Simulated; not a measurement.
# TaTi4: a trial structure relaxed, part 2 of 3

Aim: relax a trial structure of TaTi4 and see where it ends.

DFT PBE, scalar-relativistic, plane waves, PAW.

### 3 A loose first relaxation

Contents of input.yaml:

```yaml
crystal:
  lattice:
    - [5.14640845, 0.0, 0.0]
    - [0.0, 5.14640845, 0.0]
    - [0.0, 0.0, 5.14640845]
  atoms:
    - { symbol: Ti, position: [0.5, 0.0, 0.0] }
    - { symbol: Ti, position: [0.0, 0.5, 0.0] }
    - { symbol: Ti, position: [0.0, 0.0, 0.5] }
    - { symbol: Ti, position: [0.0, 0.0, 0.0] }
    - { symbol: Ta, position: [0.5, 0.5, 0.5] }
basis:
  ecutwfc: 420
kpoints:
  mp_grid: { grid: [4, 4, 4] }
hamiltonian:
  xc: pbe
scf:
  occupations: { method: gaussian, width: 0.1 }
  lower_state_search: "off"
output:
  forces: true
  stress: true
  eigenvalues: true
relax:
  adjacent_minimum: "off"
  f_tol: 0.04
  max_steps: 70
  cell: { stress_tol: 0.4 }
```

Run with:

```sh
$ dft run input.yaml --threads 1 --pin off --max-ram 2560MiB --backend cpu --events-out ev --progress --plain --runs-dir out
```

What it wrote:

```text
Warning: RAYON_NUM_THREADS=1 ignored (pool sized by the plan → 1); use --threads N
Engine: dft, x86_64-unknown-linux-gnu
Pseudopotentials: kind: paw
Pseudopotential: Ti, paw, valence charge 12, recommended cutoff 420 eV (normal), Ti.paw
Pseudopotential: Ta, paw, valence charge 13, recommended cutoff 420 eV (normal), Ta.paw
Functional definition: PBE
  parameter kappa = 0.804
  parameter beta = 0.06672455060314922
  exchange = pbe_x(kappa = kappa, mu = beta*pi^2/3)
  correlation = pbe_c(beta = beta)
Crystal: 5 atoms, lattice volume = 136.305 Å³
Basis set: ecut = 420 eV, 2601 PW (Γ), exchange–correlation on 72×72×72 points (8 copies of the dense FFT grid, shifted against one another)
Bands: 37, of which v1, the nominal top of the filled ones, is band 31 counted from 1 (30 counted from 0)
Symmetry: 48 space group operations
Space group: Pm-3m (ITA 221), of the structure as read, at distance tolerance 5.1e-5 Å
k-points: 10 of 64
Non-local potential: Ti, projectors of the file, l = 0: 3, l = 1: 2, l = 2: 3, l = 3: 1
Non-local potential: Ta, projectors of the file, l = 0: 3, l = 1: 2, l = 2: 2, l = 3: 1
PAW form: soft (Blöchl's): semilocal exchange-correlation on the pseudo side does not see the compensation charge
PAW one-centre angular grid: Ti, 590 points (default); XC on 64 Gauss nodes
PAW one-centre angular grid: Ta, 590 points (default); XC on 64 Gauss nodes
Initial density: superposition of atomic densities (neutral atoms: chi_scale 0, normalization atom), corrected by the library's trained network
Initial wavefunctions: pseudopotential atomic-orbital guess
Functional: x = pbe(κ = 0.804, μ = 0.2195149727645171), c = pbe(β = 0.06672455060314922)
SCF iter   1: F=—  HF=-19923.149264 eV  |F-HF|=—  |Δ(HF+E_count)|=         —  Δρ=9.82e-3  dr2=2.57e-1  ethr=1.77e-3  ⟨swp⟩=5.9  Hψ=1358  notcnv=0
preconditioner: auto → Kerker (q_TF=auto, 2.386 Å⁻¹)  [metal: Δε(μ)=0.027 eV  Ē_g=1.900 eV  σ=0.100 eV  W_gap=0.15  n_scr=26 (ndim 8)  ℏωp=14.6 eV  f_vac=0.000  D(μ)=10.44/eV (n_scr^D=122)]
SCF iter   2: F=—  HF=-19923.133111 eV  |F-HF|=—  |Δ(HF+E_count)|=   1.62e-2  Δρ=4.01e-3  dr2=1.76e-2  ethr=4.21e-4  ⟨swp⟩=2.6  Hψ=600  notcnv=0  defer=2
SCF iter   3: F=—  HF=-19923.131426 eV  |F-HF|=—  |Δ(HF+E_count)|=   1.68e-3  Δρ=1.58e-3  dr2=3.42e-3  ethr=2.88e-5  ⟨swp⟩=2.0  Hψ=462  notcnv=0  defer=2
SCF iter   4: F=—  HF=-19923.131277 eV  |F-HF|=—  |Δ(HF+E_count)|=   1.49e-4  Δρ=6.08e-4  dr2=5.07e-4  ethr=5.61e-6  ⟨swp⟩=2.0  Hψ=440  notcnv=0  defer=2
SCF iter   5: F=—  HF=-19923.131292 eV  |F-HF|=—  |Δ(HF+E_count)|=   1.47e-5  Δρ=1.38e-4  dr2=2.79e-5  ethr=8.31e-7  ⟨swp⟩=2.3  Hψ=510  notcnv=0  defer=2
SCF iter   6: F=—  HF=-19923.131172 eV  |F-HF|=—  |Δ(HF+E_count)|=   1.19e-4  Δρ=3.15e-5  dr2=1.87e-6  ethr=4.58e-8  ⟨swp⟩=2.1  Hψ=440  notcnv=0
SCF iter   7: F=—  HF=-19923.131173 eV  |F-HF|=—  |Δ(HF+E_count)|=   6.02e-7  Δρ=8.11e-6  dr2=1.26e-7  ethr=3.06e-9  ⟨swp⟩=2.4  Hψ=488  notcnv=0  defer=1
SCF iter   8: F=-19923.131173 eV  HF=-19923.131173 eV  |F-HF|=3.09e-8  |Δ(HF+E_count)|=   1.23e-7  Δρ=3.82e-6  dr2=3.91e-8  ethr=1.64e-10  ⟨swp⟩=6.9  Hψ=1351  notcnv=0
SCF 1 converged in 8 iterations: F = -19923.131173 eV  dr2 = 3.91e-8
relax step   1: F+E_penalty+E_count = -19923.13117290 eV  Δ(F+E_penalty+E_count) = +0.000e0 eV  max|allowed force component| = 1.799e-29 eV/Å  Δτ_max = 0.0000 Å  P = -17.360 GPa  Ω = 136.305 Å³  (8 SCF iters, dr2 threshold 1.00e-7 eV, accepted)
Crystal: 5 atoms, lattice volume = 117.327 Å³
Basis set: ecut = 420 eV, 2301 PW (Γ), exchange–correlation on 72×72×72 points (8 copies of the dense FFT grid, shifted against one another)
Initial density: handed on by an earlier stage of this run
Initial wavefunctions: those handed on with the density
SCF iter   1: F=—  HF=-19925.380829 eV  |F-HF|=—  |Δ(HF+E_count)|=         —  Δρ=3.24e-2  dr2=4.25e0  ethr=3.10e-3  ⟨swp⟩=10.6  Hψ=1753  notcnv=0
preconditioner: auto → Kerker (q_TF=auto, 2.447 Å⁻¹)  [metal: Δε(μ)=0.059 eV  Ē_g=2.269 eV  σ=0.100 eV  W_gap=0.31  n_scr=26 (ndim 8)  ℏωp=15.7 eV  f_vac=0.000  D(μ)=7.48/eV (n_scr^D=80)]
SCF iter   2: F=—  HF=-19925.070682 eV  |F-HF|=—  |Δ(HF+E_count)|=   3.10e-1  Δρ=8.92e-3  dr2=3.84e-1  ethr=3.10e-3  ⟨swp⟩=2.7  Hψ=582  notcnv=0  defer=2
SCF iter   3: F=—  HF=-19925.042404 eV  |F-HF|=—  |Δ(HF+E_count)|=   2.83e-2  Δρ=3.78e-3  dr2=4.12e-2  ethr=6.29e-4  ⟨swp⟩=2.4  Hψ=485  notcnv=0  defer=5
SCF iter   4: F=—  HF=-19925.038814 eV  |F-HF|=—  |Δ(HF+E_count)|=   3.59e-3  Δρ=1.31e-3  dr2=2.09e-3  ethr=6.75e-5  ⟨swp⟩=2.0  Hψ=444  notcnv=0  defer=5
SCF iter   5: F=—  HF=-19925.038579 eV  |F-HF|=—  |Δ(HF+E_count)|=   2.35e-4  Δρ=3.49e-4  dr2=2.91e-4  ethr=3.43e-6  ⟨swp⟩=2.0  Hψ=471  notcnv=0  defer=5
SCF iter   6: F=—  HF=-19925.038391 eV  |F-HF|=—  |Δ(HF+E_count)|=   1.89e-4  Δρ=9.96e-5  dr2=1.68e-5  ethr=4.76e-7  ⟨swp⟩=2.2  Hψ=500  notcnv=0  defer=5
SCF iter   7: F=—  HF=-19925.038390 eV  |F-HF|=—  |Δ(HF+E_count)|=   7.43e-7  Δρ=6.21e-5  dr2=7.83e-6  ethr=2.75e-8  ⟨swp⟩=2.0  Hψ=459  notcnv=0  defer=5
SCF iter   8: F=-19925.038389 eV  HF=-19925.038389 eV  |F-HF|=7.47e-8  |Δ(HF+E_count)|=   6.69e-7  Δρ=1.02e-5  dr2=1.45e-7  ethr=8.20e-10  ⟨swp⟩=7.6  Hψ=1530  notcnv=0
SCF 2 converged in 8 iterations: F = -19925.038389 eV  dr2 = 1.45e-7
relax step   2: F+E_penalty+E_count = -19925.03838942 eV  Δ(F+E_penalty+E_count) = -1.907e0 eV  max|allowed force component| = 1.662e-29 eV/Å  Δτ_max = 0.0000 Å  P = -14.245 GPa  Ω = 117.327 Å³  energy of the carried Pulay correction = +1.692e-3 eV  (8 SCF iters, dr2 threshold 5.00e-7 eV, accepted)
Crystal: 5 atoms, lattice volume = 100.197 Å³
Basis set: ecut = 420 eV, 1935 PW (Γ), exchange–correlation on 72×72×72 points (8 copies of the dense FFT grid, shifted against one another)
SCF iter   1: F=—  HF=-19926.578860 eV  |F-HF|=—  |Δ(HF+E_count)|=         —  Δρ=3.60e-2  dr2=4.06e0  ethr=3.10e-3  ⟨swp⟩=9.9  Hψ=1636  notcnv=0
preconditioner: auto → Kerker (q_TF=auto, 2.512 Å⁻¹)  [metal: Δε(μ)=0.059 eV  Ē_g=2.626 eV  σ=0.100 eV  W_gap=0.31  n_scr=26 (ndim 8)  ℏωp=17.0 eV  f_vac=0.000  D(μ)=5.24/eV (n_scr^D=56)]
SCF iter   2: F=—  HF=-19926.243293 eV  |F-HF|=—  |Δ(HF+E_count)|=   3.36e-1  Δρ=1.09e-2  dr2=3.55e-1  ethr=3.10e-3  ⟨swp⟩=2.5  Hψ=591  notcnv=0  defer=5
preconditioner: auto → Resta (q_TF=auto, 2.512 Å⁻¹)  ε∞=46.0  [insulator: Δε(μ)=0.108 eV  Ē_g=2.534 eV  σ=0.100 eV  W_gap=0.51  n_scr=26 (ndim 8)  ℏωp=17.0 eV  f_vac=0.000  D(μ)=5.00/eV (n_scr^D=32)  ε∞_Penn≈46.0]
SCF iter   3: F=—  HF=-19926.207789 eV  |F-HF|=—  |Δ(HF+E_count)|=   3.55e-2  Δρ=4.07e-3  dr2=5.36e-2  ethr=5.82e-4  ⟨swp⟩=2.7  Hψ=483  notcnv=0  defer=6
SCF iter   4: F=—  HF=-19926.201752 eV  |F-HF|=—  |Δ(HF+E_count)|=   6.04e-3  Δρ=1.48e-3  dr2=2.04e-3  ethr=8.79e-5  ⟨swp⟩=2.0  Hψ=447  notcnv=0  defer=6
SCF iter   5: F=—  HF=-19926.201446 eV  |F-HF|=—  |Δ(HF+E_count)|=   3.06e-4  Δρ=3.09e-4  dr2=9.77e-5  ethr=3.35e-6  ⟨swp⟩=2.0  Hψ=470  notcnv=0  defer=6
SCF iter   6: F=—  HF=-19926.201444 eV  |F-HF|=—  |Δ(HF+E_count)|=   1.87e-6  Δρ=9.48e-5  dr2=1.15e-5  ethr=1.60e-7  ⟨swp⟩=2.0  Hψ=607  notcnv=0  defer=6
SCF iter   7: F=—  HF=-19926.201443 eV  |F-HF|=—  |Δ(HF+E_count)|=   9.52e-7  Δρ=3.79e-5  dr2=1.73e-6  ethr=1.89e-8  ⟨swp⟩=1.6  Hψ=375  notcnv=0  defer=6
SCF iter   8: F=-19926.201443 eV  HF=-19926.201443 eV  |F-HF|=1.20e-7  |Δ(HF+E_count)|=   1.59e-7  Δρ=1.06e-5  dr2=1.55e-7  ethr=8.20e-10  ⟨swp⟩=9.9  Hψ=1529  notcnv=0
SCF 3 converged in 8 iterations: F = -19926.201443 eV  dr2 = 1.55e-7
relax step   3: F+E_penalty+E_count = -19926.20144307 eV  Δ(F+E_penalty+E_count) = -1.163e0 eV  max|allowed force component| = 2.170e-29 eV/Å  Δτ_max = 0.0000 Å  P = -6.127 GPa  Ω = 100.197 Å³  energy of the carried Pulay correction = +3.452e-3 eV  (8 SCF iters, dr2 threshold 5.00e-7 eV, accepted)
Crystal: 5 atoms, lattice volume = 90.286 Å³
Basis set: ecut = 420 eV, 1791 PW (Γ), exchange–correlation on 72×72×72 points (8 copies of the dense FFT grid, shifted against one another)
iter 1 solved again at ethr=2.84e-3 eV; its pass at ethr=3.10e-3 eV (dr2=1.73e0 eV) is discarded
SCF iter   1: F=—  HF=-19926.493596 eV  |F-HF|=—  |Δ(HF+E_count)|=         —  Δρ=2.58e-2  dr2=1.77e0  ethr=2.84e-3  ⟨swp⟩=1.0  Hψ=1870  notcnv=0
preconditioner: auto → Resta (q_TF=auto, 2.556 Å⁻¹)  ε∞=40.6  [insulator: Δε(μ)=0.122 eV  Ē_g=2.847 eV  σ=0.100 eV  W_gap=0.55  n_scr=26 (ndim 8)  ℏωp=17.9 eV  f_vac=0.000  D(μ)=4.00/eV (n_scr^D=32)  ε∞_Penn≈40.6]
SCF iter   2: F=—  HF=-19926.327762 eV  |F-HF|=—  |Δ(HF+E_count)|=   1.66e-1  Δρ=8.09e-3  dr2=1.54e-1  ethr=2.84e-3  ⟨swp⟩=2.3  Hψ=527  notcnv=0
preconditioner: auto → Kerker (q_TF=auto, 2.556 Å⁻¹)  [metal: Δε(μ)=0.015 eV  Ē_g=2.780 eV  σ=0.100 eV  W_gap=0.08  n_scr=26 (ndim 8)  ℏωp=17.9 eV  f_vac=0.000  D(μ)=4.39/eV (n_scr^D=32)]
SCF iter   3: F=—  HF=-19926.310638 eV  |F-HF|=—  |Δ(HF+E_count)|=   1.71e-2  Δρ=2.93e-3  dr2=2.67e-2  ethr=2.52e-4  ⟨swp⟩=2.4  Hψ=513  notcnv=0  defer=5
SCF iter   4: F=—  HF=-19926.307362 eV  |F-HF|=—  |Δ(HF+E_count)|=   3.28e-3  Δρ=1.05e-3  dr2=8.98e-4  ethr=4.38e-5  ⟨swp⟩=2.0  Hψ=452  notcnv=0  defer=5
SCF iter   5: F=—  HF=-19926.307204 eV  |F-HF|=—  |Δ(HF+E_count)|=   1.58e-4  Δρ=2.11e-4  dr2=7.27e-5  ethr=1.47e-6  ⟨swp⟩=2.0  Hψ=489  notcnv=0  defer=5
SCF iter   6: F=—  HF=-19926.307214 eV  |F-HF|=—  |Δ(HF+E_count)|=   9.72e-6  Δρ=7.42e-5  dr2=5.82e-6  ethr=1.19e-7  ⟨swp⟩=2.4  Hψ=532  notcnv=0  defer=5
SCF iter   7: F=-19926.307213 eV  HF=-19926.307214 eV  |F-HF|=1.59e-7  |Δ(HF+E_count)|=   5.23e-7  Δρ=1.97e-5  dr2=3.54e-7  ethr=8.20e-10  ⟨swp⟩=8.3  Hψ=1507  notcnv=0
SCF 4 converged in 7 iterations: F = -19926.307213 eV  dr2 = 3.54e-7
relax step   4: F+E_penalty+E_count = -19926.30721344 eV  Δ(F+E_penalty+E_count) = -1.058e-1 eV  max|allowed force component| = 9.866e-29 eV/Å  Δτ_max = 0.0000 Å  P = +3.606 GPa  Ω = 90.286 Å³  energy of the carried Pulay correction = +4.593e-3 eV  (7 SCF iters, dr2 threshold 5.00e-7 eV, accepted)
Crystal: 5 atoms, lattice volume = 93.720 Å³
Basis set: ecut = 420 eV, 1839 PW (Γ), exchange–correlation on 72×72×72 points (8 copies of the dense FFT grid, shifted against one another)
iter 1 solved again at ethr=4.64e-4 eV; its pass at ethr=3.10e-3 eV (dr2=2.83e-1 eV) is discarded
SCF iter   1: F=—  HF=-19926.368913 eV  |F-HF|=—  |Δ(HF+E_count)|=         —  Δρ=9.87e-3  dr2=2.86e-1  ethr=4.64e-4  ⟨swp⟩=1.0  Hψ=1808  notcnv=0
preconditioner: auto → Resta (q_TF=auto, 2.540 Å⁻¹)  ε∞=44.6  [insulator: Δε(μ)=0.200 eV  Ē_g=2.663 eV  σ=0.100 eV  W_gap=0.55  n_scr=26 (ndim 8)  ℏωp=17.6 eV  f_vac=0.000  D(μ)=4.68/eV (n_scr^D=32)  ε∞_Penn≈44.6]
SCF iter   2: F=—  HF=-19926.343643 eV  |F-HF|=—  |Δ(HF+E_count)|=   2.53e-2  Δρ=3.37e-3  dr2=2.91e-2  ethr=4.64e-4  ⟨swp⟩=2.2  Hψ=508  notcnv=0
preconditioner: auto → Kerker (q_TF=auto, 2.540 Å⁻¹)  [metal: Δε(μ)=0.020 eV  Ē_g=2.687 eV  σ=0.100 eV  W_gap=0.11  n_scr=26 (ndim 8)  ℏωp=17.6 eV  f_vac=0.000  D(μ)=4.63/eV (n_scr^D=32)]
SCF iter   3: F=—  HF=-19926.340696 eV  |F-HF|=—  |Δ(HF+E_count)|=   2.95e-3  Δρ=1.10e-3  dr2=4.00e-3  ethr=4.76e-5  ⟨swp⟩=2.0  Hψ=424  notcnv=0
SCF iter   4: F=—  HF=-19926.340221 eV  |F-HF|=—  |Δ(HF+E_count)|=   4.75e-4  Δρ=4.28e-4  dr2=1.63e-4  ethr=6.56e-6  ⟨swp⟩=2.0  Hψ=455  notcnv=0
SCF iter   5: F=—  HF=-19926.340212 eV  |F-HF|=—  |Δ(HF+E_count)|=   9.49e-6  Δρ=1.21e-4  dr2=1.83e-5  ethr=2.67e-7  ⟨swp⟩=2.0  Hψ=517  notcnv=0
SCF iter   6: F=—  HF=-19926.340209 eV  |F-HF|=—  |Δ(HF+E_count)|=   2.48e-6  Δρ=2.36e-5  dr2=7.35e-7  ethr=2.99e-8  ⟨swp⟩=2.0  Hψ=456  notcnv=0
SCF iter   7: F=-19926.340209 eV  HF=-19926.340209 eV  |F-HF|=4.55e-8  |Δ(HF+E_count)|=   8.77e-8  Δρ=7.27e-6  dr2=6.82e-8  ethr=8.20e-10  ⟨swp⟩=5.8  Hψ=1398  notcnv=0
SCF 5 converged in 7 iterations: F = -19926.340209 eV  dr2 = 6.82e-8
relax step   5: F+E_penalty+E_count = -19926.34020921 eV  Δ(F+E_penalty+E_count) = -3.300e-2 eV  max|allowed force component| = 3.587e-29 eV/Å  Δτ_max = 0.0000 Å  P = -0.367 GPa  Ω = 93.720 Å³  energy of the carried Pulay correction = +4.187e-3 eV  (7 SCF iters, dr2 threshold 5.00e-7 eV, accepted)
Basis set: ecut = 420 eV, 1839 PW (Γ), exchange–correlation on 64×64×64 points (8 copies of the dense FFT grid, shifted against one another)
Initial wavefunctions: pseudopotential atomic-orbital guess (no wavefunctions were taken with the density)
iter 1 solved again at ethr=2.48e-7 eV; its pass at ethr=3.10e-3 eV (dr2=1.51e-4 eV) is discarded
SCF iter   1: F=—  HF=-19926.333819 eV  |F-HF|=—  |Δ(HF+E_count)|=         —  Δρ=3.66e-4  dr2=1.38e-5  ethr=2.48e-7  ⟨swp⟩=3.4  Hψ=2379  notcnv=0
preconditioner: auto → Kerker (q_TF=auto, 2.540 Å⁻¹)  [metal: Δε(μ)=0.015 eV  Ē_g=2.685 eV  σ=0.100 eV  W_gap=0.08  n_scr=26 (ndim 8)  ℏωp=17.6 eV  f_vac=0.000  D(μ)=4.55/eV (n_scr^D=32)]
SCF iter   2: F=—  HF=-19926.333667 eV  |F-HF|=—  |Δ(HF+E_count)|=   1.52e-4  Δρ=1.98e-4  dr2=5.64e-6  ethr=2.26e-8  ⟨swp⟩=2.1  Hψ=611  notcnv=0
SCF iter   3: F=—  HF=-19926.333679 eV  |F-HF|=—  |Δ(HF+E_count)|=   1.24e-5  Δρ=2.21e-5  dr2=1.22e-7  ethr=9.25e-9  ⟨swp⟩=3.0  Hψ=663  notcnv=0
SCF iter   4: F=—  HF=-19926.333679 eV  |F-HF|=—  |Δ(HF+E_count)|=   1.20e-7  Δρ=5.51e-6  dr2=2.45e-8  ethr=2.00e-10  ⟨swp⟩=2.0  Hψ=503  notcnv=0
SCF iter   5: F=—  HF=-19926.333679 eV  |F-HF|=—  |Δ(HF+E_count)|=   9.58e-9  Δρ=3.47e-6  dr2=1.46e-8  ethr=4.02e-11  ⟨swp⟩=2.4  Hψ=555  notcnv=0
SCF iter   6: F=-19926.333679 eV  HF=-19926.333679 eV  |F-HF|=5.82e-11  |Δ(HF+E_count)|=   1.32e-9  Δρ=6.32e-7  dr2=3.43e-10  ethr=5.25e-12  ⟨swp⟩=3.6  Hψ=1273  notcnv=0
SCF 6 converged in 6 iterations: F = -19926.333679 eV  dr2 = 3.43e-10
relax step   6: F+E_penalty+E_count = -19926.33367942 eV  Δ(F+E_penalty+E_count) = +6.530e-3 eV  max|allowed force component| = 4.007e-29 eV/Å  Δτ_max = 0.0000 Å  P = -0.355 GPa  Ω = 93.720 Å³  stress off target by 3.55e-1 GPa  SCF on the basis re-selected at this cell (its energy is not comparable with the rows above)  (6 SCF iters)
basis re-selected at this cell: Δ(F+E_penalty+E_count) = +6.530e-3 eV, ΔP = +0.013 GPa vs the last step (what re-selecting the basis moved, of the pressure what is left beyond the Pulay correction that the steps carried, after the strain that the cell walked since its last selection, with what the two solves' SCF thresholds leave and, on support functions, any second-order correction that the steps lacked; it is no measure of the basis error at this ecutwfc). The dense FFT grid was sized anew with the basis: this SCF ran on 32×32×32 points, the steps before it on 36×36×36, so part of this shift can come from that change (see relax.cell in the input reference). This SCF's stress stands 3.55e-1 GPa from its target on what of the cell is left free (relax.cell.stress_tol is 4.00e-1 GPa) and its largest allowed force component is 4.01e-29 eV/Å (relax.f_tol is 4.00e-2 eV/Å): within both
SCF converged after 6 iterations
Free energy (F): -19926.333679 eV
Harris-Foulkes:  -19926.333679 eV  (|F-HF|=5.82e-11)
Internal energy: -19926.310929 eV  (E = F + TS)
E sigma→0 (E₀):  -19926.322304 eV
Entropy (-TS):   -0.022751 eV (-4.550 meV/atom)
Fermi energy:    13.175874 eV
--- Per-component energies (eV) ---
  E_band       = -809.074212
  E_kinetic    = 1465.213583
  E_local      = -4579.203974  (includes V_loc(G=0)·N_el)
  E_nonlocal   = 54.653796
  E_hartree    = 1873.862910
  E_xc         = -607.222206
  E_vxc        = -690.498216  (∫ρ·V_xc dr)
  E_paw        = -12593.197622  (= ΣΔE_a)
  E_vpaw       = -806.965567  (= ΣTr[D̂ρ^β])
  E_aug_tail   = 0.000648  (compensation charges beyond the density's cutoff)
  E_ewald      = -5540.418063
  E_smearing   = -0.022751  (= −TS)
  E_closure    = -0.000000  (closes the sum)
  Σ components = -19926.333679   (vs F -19926.333679, Δ=0.00e0)
--- Forces (eV/Å), atoms counted from 1 ---
  atom   1  Ti    -0.00000000     0.00000000     0.00000000
  atom   2  Ti     0.00000000     0.00000000     0.00000000
  atom   3  Ti    -0.00000000    -0.00000000    -0.00000000
  atom   4  Ti    -0.00000000    -0.00000000     0.00000000
  atom   5  Ta     0.00000000     0.00000000     0.00000000
  max |Σ_I F_I| component: 1.04e-28 eV/Å
--- Stress (GPa, compression-positive) ---
       -0.354524       0.000000      -0.000000
        0.000000      -0.354524      -0.000000
       -0.000000      -0.000000      -0.354524
  P = ⅓ Tr σ = -0.3545 GPa (-3.545 kbar)
--- Band table (eV; the first three rows and the last of 10) ---
  k-point 0: bands = ["-55.2223", "-43.5466", "-43.3760", "-43.3760", "-41.8795", "-21.6193", "-21.6193", "-21.6193", "-20.5593", "-20.5593", "-20.5593", "-19.6794", "-19.6794", "-19.6794", "-19.6628", "-19.6628", "-19.6628", "-17.6246", "-17.6246", "-17.6246", "7.1455", "10.3583", "10.3583", "10.3583", "10.8038", "10.8038", "11.8239", "11.8239", "11.9564", "13.1833", "13.1833", "13.1833", "14.8025", "14.8025", "14.8025", "15.8837", "15.8837"]
  k-point 1: bands = ["-55.2222", "-43.5222", "-43.3827", "-43.3760", "-41.9045", "-21.6177", "-21.6172", "-21.6172", "-20.5486", "-20.5486", "-20.2547", "-19.6846", "-19.6846", "-19.6807", "-19.6702", "-19.6695", "-19.6695", "-17.9897", "-17.6291", "-17.6291", "7.6949", "10.5430", "10.6637", "10.7153", "10.7153", "11.1406", "11.8314", "11.9686", "12.5803", "12.8455", "13.1686", "13.1686", "13.9810", "13.9810", "14.0676", "15.3923", "15.5671"]
  k-point 2: bands = ["-55.2222", "-43.4938", "-43.3928", "-43.3760", "-41.9301", "-21.6162", "-21.6152", "-21.6152", "-20.5376", "-20.5376", "-19.7677", "-19.7139", "-19.6921", "-19.6921", "-19.6820", "-19.6742", "-19.6742", "-18.4999", "-17.6337", "-17.6337", "8.8368", "9.5513", "10.7893", "11.3392", "11.3392", "11.6344", "11.7797", "12.3249", "12.4052", "12.4052", "12.4547", "13.5057", "14.0097", "14.4425", "14.4425", "14.7610", "14.7610"]
  k-point 9: bands = ["-55.2222", "-43.3927", "-43.3927", "-43.3927", "-42.0435", "-21.6249", "-21.6249", "-21.6249", "-19.7858", "-19.7652", "-19.7652", "-19.7652", "-19.6773", "-19.6773", "-19.6184", "-19.6184", "-19.6184", "-18.5655", "-18.5655", "-18.5655", "10.3672", "10.6271", "10.6271", "10.6271", "12.1353", "12.1353", "12.1353", "13.6600", "13.6600", "13.8124", "13.8124", "13.8124", "14.0352", "14.0352", "14.0352", "14.2153", "15.4164"]
--- Relaxed structure (5 steps of the walk, 5 accepted, 1 SCFs on fresh bases) ---
  F+E_penalty+E_count = -19926.33367942 eV   max|allowed force component| = 4.007e-29 eV/Å   (the final SCF, on the basis selected at the relaxed cell)
  cell:  # Å, volume = 93.7204 Å³
    - [4.542322887630372, 7.191141547558383e-33, -1.0271626370065257e-33]
    - [6.163978910551857e-33, 4.542322887630372, 5.135813185032629e-34]
    - [-1.0271626370065257e-33, 5.135813185032629e-34, 4.542322887630372]
  atoms:
    - { symbol: Ti, position: [0.49999999999999994, -1.75419357028201e-37, -9.355699042722692e-37] }
    - { symbol: Ti, position: [1.0876000136959802e-35, 0.49999999999999994, -1.7152114911706093e-36] }
    - { symbol: Ti, position: [1.0096358550068646e-35, -9.550609439448656e-37, 0.49999999999999994] }
    - { symbol: Ti, position: [1.325390697680036e-36, 2.0660502053819775e-36, -1.5592831734562509e-37] }
    - { symbol: Ta, position: [0.49999999999999994, 0.49999999999999994, 0.49999999999999994] }
```

It took 11 s on 1 thread of Intel Xeon 6975P-C (Granite Rapids), shared host; peak memory 0.45 GiB.

Step by step:

| step | energy from step 1 (eV/cell) | largest force component (eV/Å) | pressure (GPa) | volume (Å³) |
| --- | --- | --- | --- | --- |
| 1 | 0.0000 | 0.0000 | -17.36 | 136.31 |
| 2 | -1.9072 | 0.0000 | -14.24 | 117.33 |
| 3 | -3.0703 | 0.0000 | -6.13 | 100.20 |
| 4 | -3.1760 | 0.0000 | 3.61 | 90.29 |
| 5 | -3.2090 | 0.0000 | -0.37 | 93.72 |
| 6 | -3.2025 | 0.0000 | -0.35 | 93.72 |

Step 1 is the start. Step 6 repeats the geometry before it on a plane-wave basis chosen anew for that cell, so its energy need not be comparable with the rows above.

|  | before | after | change |
| --- | --- | --- | --- |
| a (Å) | 5.146 | 4.542 | -11.7 % |
| b (Å) | 5.146 | 4.542 | -11.7 % |
| c (Å) | 5.146 | 4.542 | -11.7 % |
| volume (Å³/atom) | 27.26 | 18.74 | -31.2 % |
| shortest distance (Å) | 2.573 | 2.271 | -11.7 % |
| space group (0.01 Å) | Pm-3m | Pm-3m | same |

Forces and stress were held to the start's 48 operations: a distortion of lower symmetry was not tested.

(Continued in part 3 of 3.)
